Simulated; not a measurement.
# CH5BClNSi: the cost of one run

Computed with an electronic-structure code, Gaussian basis. Level: PBE0-D4/def2-TZVP structures, single points in def2-TZVPP, no counterpoise correction.

Levels: SPW92, PBE-D4, BLYP-D4, r2SCAN-D4, B97M-V, PBE0-D4, B3LYP-D4, r2SCAN0-D4, BHLYP-D4, CAM-B3LYP-D4, wB97X-V, wB97M-V, B2PLYP, PBE-QIDH, RPA on PBE, Hartree-Fock, MP2, CCSD, CCSD(T).

Cores are frozen in the correlated methods. B3LYP uses VWN-RPA correlation. B2PLYP carries no dispersion term here.

56 further runs of the same task are left out: 56 set aside as unsound or not needed. Runs told in other sessions of the task aren't counted.

## Step 1: The starting structure

The complex: 12 atoms, charge 0, spin multiplicity 1.

Atoms are counted from 1 here; the program's logs count them from 0.

Bond lengths: B1–Si2 1.969 Å, B1–N3 1.237 Å, Si2–Cl6 2.060 Å, Si2–H7 1.482 Å, Si2–H8 1.482 Å, N3–C4 1.400 Å, C4–H10 1.094 Å, C4–H11 1.094 Å, C4–H12 1.094 Å, H5–H9 0.747 Å. Angles: Si2–B1–N3 179.4°, B1–Si2–Cl6 109.3°, B1–Si2–H7 111.0°, B1–Si2–H8 111.0°, Cl6–Si2–H7 107.9°, Cl6–Si2–H8 107.9°, H7–Si2–H8 109.7°, B1–N3–C4 179.5°, N3–C4–H10 111.1°, N3–C4–H11 111.1°, N3–C4–H12 111.0°, H10–C4–H11 107.9°, H10–C4–H12 107.8°, H11–C4–H12 107.8°.

Coordinates:

```xyz
12
CH7BClNSi
B    -0.24149    0.30121    0.29179
Si    1.00695    0.64926    1.77347
N    -1.01790    0.07512   -0.64421
C    -1.90582   -0.17277   -1.69817
H     2.13174   -1.33569   -0.49900
Cl    0.12180    1.93079    3.12145
H     2.24806    1.29117    1.28100
H     1.34346   -0.60400    2.48836
H     2.77967   -1.40960   -0.13374
H    -1.47651    0.13757   -2.65586
H    -2.14716   -1.23802   -1.76731
H    -2.84290    0.37485   -1.55767
```

Its parts: CH₅BClNSi holds atoms 1, 2, 3, 4, 6, 7, 8, 10, 11, 12; H₂ holds atoms 5, 9. Each part counts its atoms afresh in its own runs.

## Step 2: Relaxing CH₅BClNSi alone

Input file relax-a/in.yaml:

```yaml
crystal:
  periodic: [false, false, false]
  atoms:
    - {symbol: B, position_ang: [-0.241492, 0.301209, 0.291790]}
    - {symbol: Si, position_ang: [1.006947, 0.649264, 1.773468]}
    - {symbol: N, position_ang: [-1.017897, 0.075124, -0.644214]}
    - {symbol: C, position_ang: [-1.905823, -0.172770, -1.698173]}
    - {symbol: Cl, position_ang: [0.121796, 1.930792, 3.121454]}
    - {symbol: H, position_ang: [2.248064, 1.291169, 1.280998]}
    - {symbol: H, position_ang: [1.343461, -0.603998, 2.488359]}
    - {symbol: H, position_ang: [-1.476512, 0.137566, -2.655861]}
    - {symbol: H, position_ang: [-2.147157, -1.238022, -1.767311]}
    - {symbol: H, position_ang: [-2.842897, 0.374846, -1.557673]}
basis:
  gaussian: {orbitals: def2-TZVP}
hamiltonian: {xc: pbe0, dispersion: d4}
relax: {f_tol: 0.005, max_steps: 200}
```

Launch:

```
> dft run in.yaml --threads 8 --pin off --events-out ev --progress --plain --max-ram 19148MiB
```

**Question.** How long does this run take on 8 threads of Arm Neoverse V1, shared host?

About 5.5 s.
